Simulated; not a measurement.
A first try at an atomisation energy of CdH2OS, SMILES [OH][Cd][SH], using the program through its Python package.

The script reads `cdh2os.xyz`:
```text
4

O    -0.08801   -1.30259    0.56139
Cd   -1.06252    0.21849   -0.17540
S     0.37304    1.97510   -0.81667
H    -0.58495   -2.08063    0.82648
```

The cells in order, each with its output:

**Cell 1**
```python
from collections import Counter

import dft as az
```

**Cell 2**
```python
BASIS_SET = "def2-SVP"
LEVEL = "mp2"


def total_energy(molecule, charge=0, unpaired=0):
    calc = (
        molecule.calculation()
        .basis(gaussian=BASIS_SET)
        .correlation(LEVEL)
    )
    if charge:
        calc = calc.charge(charge)
    if unpaired:
        calc = calc.spin("collinear", total=unpaired)
    report = calc.run().report
    if report["published_state_doubts"]:
        print("  doubts:", report["published_state_doubts"])
    return report["free_energy_ev"]
```

**Cell 3**
```python
cdh2os = az.Crystal.molecule_from_extxyz("cdh2os.xyz")
```

**Cell 4**
```python
unpaired = {"O": 2, "Cd": 0, "S": 2, "H": 1}
counts = Counter(site.symbol for site in cdh2os.cartesian_sites)
atom_energy = {s: total_energy(az.Crystal.molecule().atom(s, (0, 0, 0)), 0, unpaired[s]) for s in counts}
whole = total_energy(cdh2os, 0, 0)
for s, e in atom_energy.items():
    print(f"{s:2s} x{counts[s]}  {e:14.5f} eV")
print(f"CdH2OS: {whole:.5f} eV")
split = sum(counts[s] * e for s, e in atom_energy.items()) - whole
print(f"atomisation energy (no zero-point term): {split:.3f} eV, {split / sum(counts.values()):.3f} eV an atom")
```
Output:
```text
O  x1     -2035.99407 eV
Cd x1     -4550.02210 eV
S  x1    -10815.12283 eV
H  x1       -13.58606 eV
CdH2OS: -17422.02109 eV
atomisation energy (no zero-point term): 7.296 eV, 1.824 eV an atom
```

The session ran to its end, but the result can't be trusted. Why?

The fault: an atom is missing. Mended:

```diff
--- cdh2os.xyz
+++ cdh2os.xyz
@@ -1 +1 @@
-4
+5
@@ -6,0 +7 @@
+H     1.36244    1.18963   -0.39580
```

Run as a notebook:

(earlier cells as before)

In [4]:
```python
unpaired = {"O": 2, "Cd": 0, "S": 2, "H": 1}
counts = Counter(site.symbol for site in cdh2os.cartesian_sites)
atom_energy = {s: total_energy(az.Crystal.molecule().atom(s, (0, 0, 0)), 0, unpaired[s]) for s in counts}
whole = total_energy(cdh2os, 0, 0)
for s, e in atom_energy.items():
    print(f"{s:2s} x{counts[s]}  {e:14.5f} eV")
print(f"CdH2OS: {whole:.5f} eV")
split = sum(counts[s] * e for s, e in atom_energy.items()) - whole
print(f"atomisation energy (no zero-point term): {split:.3f} eV, {split / sum(counts.values()):.3f} eV an atom")
```
```text
O  x1     -2035.99407 eV
Cd x1     -4550.02210 eV
S  x1    -10815.12283 eV
H  x2       -13.58606 eV
CdH2OS: -17439.37743 eV
atomisation energy (no zero-point term): 11.066 eV, 2.213 eV an atom
```

Notes:
- Total energies depend on the basis set; only differences at equal settings carry meaning.
- The geometry is a force-field or estimated start, not a minimum of this method, and the basis set is short of its limit. All parts are taken at fixed geometry, without zero-point energy.
- def2 sets replace the cores of elements past krypton by effective core potentials.
- In double-zeta sets correlated atomisation energies come out some 10 to 15 % low.
- The spin-orbit lowering of heavy atoms is left out.
- Hardware and time: 1.2 s on 1 thread of INTEL(R) XEON(R) PLATINUM 8581C CPU @ 2.10GHz (Emerald Rapids), on a shared host, peak memory 0.18 GiB.
